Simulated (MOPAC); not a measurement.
# PM7 run of CSe2 (carbon diselenide)

What is the adiabatic ionisation energy of CSe2 (carbon diselenide) at PM7? 

Program for the calculation: MOPAC 23.2.5.

2 further runs of the same task are left out: 2 set aside as unsound or not needed.

**1. Starting point**

CSe2 has 3 atoms, charge 0, and is taken as a singlet. As SMILES, `[Se]=C=[Se]`. All atoms were displaced at random from a relaxed shape. The run starts from this shape.

Bond lengths: Se1–C2 1.679 Å, C2–Se3 1.685 Å. Angles: Se1–C2–Se3 179.0°.

**2. A geometry optimisation at PM7**

mol.mop reads:

```
PM7 GRADIENTS GNORM=0.01 BONDS CYCLES=300 EF DISP AUX(PRECISION=6) THREADS=1

[Se]=C=[Se]
Se    -1.257343     0.952857    -0.562870
C     -0.004067    -0.009927     0.004117
Se     1.257876    -0.956937     0.595035
```

Run with:

```bash
$ mopac mol.mop
```

mol.out, cut to the lines that bear on the results:

```text
MOPAC v23.2.5
PM7 CALCULATION RESULTS
[...]
 *  GNORM      - EXIT WHEN GRADIENT NORM DROPS BELOW 0.010
[...]
           Empirical Formula: C Se2  =     3 atoms
      MOLECULAR POINT GROUP   :   D2h
[...]
 CYCLE:     1 TIME:   0.008 TIME LEFT:  2.00D  GRAD.:    45.491 HEAT:  58.82616
[...]
 CYCLE:    17 TIME:   0.000 TIME LEFT:  2.00D  GRAD.:     0.022 HEAT:  57.18404
[...]
     SCF FIELD WAS ACHIEVED
[...]
                              SUM =         57.18404 KCAL/MOL = FINAL HEAT OF FORMATION
          TOTAL ENERGY            =       -438.90889 EV
          ELECTRONIC ENERGY       =       -833.72437 EV
          CORE-CORE REPULSION     =        394.81547 EV
          COSMO AREA              =        105.37 SQUARE ANGSTROMS
          COSMO VOLUME            =         90.52 CUBIC ANGSTROMS
          GRADIENT NORM           =          0.02223          =       0.01283 PER ATOM
          IONIZATION POTENTIAL    =          7.868799 EV
          HOMO LUMO ENERGIES (EV) =         -7.869 -1.411
          NO. OF FILLED LEVELS    =          8
          MOLECULAR WEIGHT        =        169.9310         POINT GROUP:  D*h
[...]
                             CARTESIAN COORDINATES
   1   Se       -1.221427333     0.923764430    -0.547961126
   2    C       -0.000440854    -0.003328112     0.014128736
   3   Se        1.220546064    -0.930418123     0.576221356
           Empirical Formula: C Se2  =     3 atoms
      MOLECULAR POINT GROUP   :   D*h
[...]
              NET ATOMIC CHARGES AND DIPOLE CONTRIBUTIONS
  ATOM NO.   TYPE          CHARGE      No. of ELECS.   s-Pop       p-Pop
    1         Se           0.168623        5.8314     1.95030     3.88108
    2          C          -0.337246        4.3372     1.28912     3.04813
    3         Se           0.168623        5.8314     1.95030     3.88108
 DIPOLE           X         Y         Z       TOTAL
 POINT-CHG.     0.000     0.000     0.000     0.000
 HYBRID        -0.000    -0.000    -0.000     0.000
 SUM            0.000     0.000     0.000     0.000
[...]
 * JOB ENDED NORMALLY *
[...]
```

Run time: 0.04 s. Hardware: 1 thread of Arm Neoverse V1, shared host.

Steps, from the record of the run:

```tsv
step	energy from the first frame kept (eV)	largest force (eV/Å)
0	0.0000	1.4303
1	-0.0700	0.1871
2	-0.0712	0.0210
3	-0.0712	0.0092
4	-0.0712	0.0021
5	-0.0712	0.0011
6	-0.0712	0.0011
7	-0.0712	0.0009
8	-0.0712	0.0007
9	-0.0712	0.0007
10	-0.0712	0.0007
11	-0.0712	0.0007
12	-0.0712	0.0007
13	-0.0712	0.0008
14	-0.0712	0.0007
15	-0.0712	0.0007
16	-0.0712	0.0007
```

After the run. Bond lengths: Se1–C2 1.633 Å, C2–Se3 1.633 Å. Angles: Se1–C2–Se3 180.0°.

**3. The doublet cation: a geometry optimisation at PM7**

job.mop reads:

```
PM7 CYCLES=300 DISP GNORM=0.05 UHF DOUBLET CHARGE=1 AUX(PRECISION=9) THREADS=1
CSe2 charge 1

Se    -1.221427 +1     0.923764 +1    -0.547961 +1
C     -0.000441 +1    -0.003328 +1     0.014129 +1
Se     1.220546 +1    -0.930418 +1     0.576221 +1
```

Run with:

```bash
$ mopac job.mop
```

job.out, cut to the lines that bear on the results:

```text
MOPAC v23.2.5
PM7 CALCULATION RESULTS
[...]
 *  GNORM      - EXIT WHEN GRADIENT NORM DROPS BELOW 0.050
[...]
           Empirical Formula: C Se2  =     3 atoms
      MOLECULAR POINT GROUP   :   D*h
[...]
 CYCLE:     1 TIME:   0.008 TIME LEFT:  2.00D  GRAD.:    10.654 HEAT:  234.2619
[...]
 CYCLE:     3 TIME:   0.008 TIME LEFT:  2.00D  GRAD.:     0.031 HEAT:  234.1799
[...]
     SCF FIELD WAS ACHIEVED
[...]
                              SUM =        234.17966 KCAL/MOL = FINAL HEAT OF FORMATION
          TOTAL ENERGY            =       -431.23364 EV
          ELECTRONIC ENERGY       =       -827.38861 EV
          CORE-CORE REPULSION     =        396.15498 EV
          COSMO AREA              =        105.06 SQUARE ANGSTROMS
          COSMO VOLUME            =         90.22 CUBIC ANGSTROMS
          GRADIENT NORM           =          0.03091          =       0.01785 PER ATOM
          IONIZATION POTENTIAL    =         12.025230 EV
          ALPHA SOMO LUMO (EV)    =        -12.158 -5.650
          BETA  SOMO LUMO (EV)    =        -12.025 -7.497
          NO. OF ALPHA ELECTRONS  =          8
          NO. OF BETA  ELECTRONS  =          7
          MOLECULAR WEIGHT        =        169.9310         POINT GROUP:  D*h
[...]
                             CARTESIAN COORDINATES
   1   Se       -1.213466836     0.917720155    -0.544297583
   2    C       -0.000439519    -0.003326051     0.014126740
   3   Se        1.212586071    -0.924374494     0.572551857
           Empirical Formula: C Se2  =     3 atoms
      MOLECULAR POINT GROUP   :   D*h
[...]
              NET ATOMIC CHARGES AND DIPOLE CONTRIBUTIONS
  ATOM NO.   TYPE          CHARGE      No. of ELECS.   s-Pop       p-Pop
    1         Se           0.766491        5.2335     1.94670     3.28681
    2          C          -0.532981        4.5330     1.26450     3.26848
    3         Se           0.766490        5.2335     1.94670     3.28681
 DIPOLE           X         Y         Z       TOTAL
 POINT-CHG.    -0.000    -0.000     0.000     0.000
 HYBRID         0.000     0.000    -0.000     0.000
 SUM           -0.000    -0.000     0.000     0.000
[...]
                    (S**2)  =    0.805019
[...]
 * JOB ENDED NORMALLY *
[...]
```

It took 0.04 s on 1 thread of Arm Neoverse V1, shared host.

The path in brief:

```tsv
step	energy from the first frame kept (eV)	largest force (eV/Å)
0	0.0000	0.3267
1	-0.0035	0.0160
2	-0.0036	0.0010
```

After the run. Bond lengths: Se1–C2 1.622 Å, C2–Se3 1.622 Å. Angles: Se1–C2–Se3 180.0°.

**4. Results**

At PM7:

| quantity | value |
| --- | --- |
| run 1, PM7: total energy at the end | -16.12960 Eh |
| run 1, PM7: dipole moment | 0.00 D |
| run 1, PM7: HOMO energy | -7.87 eV |
| run 1, PM7: LUMO energy | -1.41 eV |
| run 1, PM7: HOMO–LUMO gap | 6.46 eV |
| run 1, PM7: heat of formation | 57.2 kcal/mol |
| doublet cation: total energy at the end | -15.84754 Eh |
| doublet cation: HOMO energy (over α and β) | -12.03 eV |
| doublet cation: LUMO energy (over α and β) | -7.50 eV |
| doublet cation: heat of formation | 234.2 kcal/mol |
| doublet cation: ⟨S²⟩ | 0.805 |
| adiabatic ionisation energy (to the doublet cation, no zero-point term) | 7.675 eV |

In words: The adiabatic ionisation energy (to the doublet cation, no zero-point term) is 7.68 eV (177 kcal/mol). The optimisation (run 1, PM7) took 16 steps and changed the energy by -0.071 eV. The optimisation (doublet cation) took 2 steps and changed the energy by -0.004 eV.
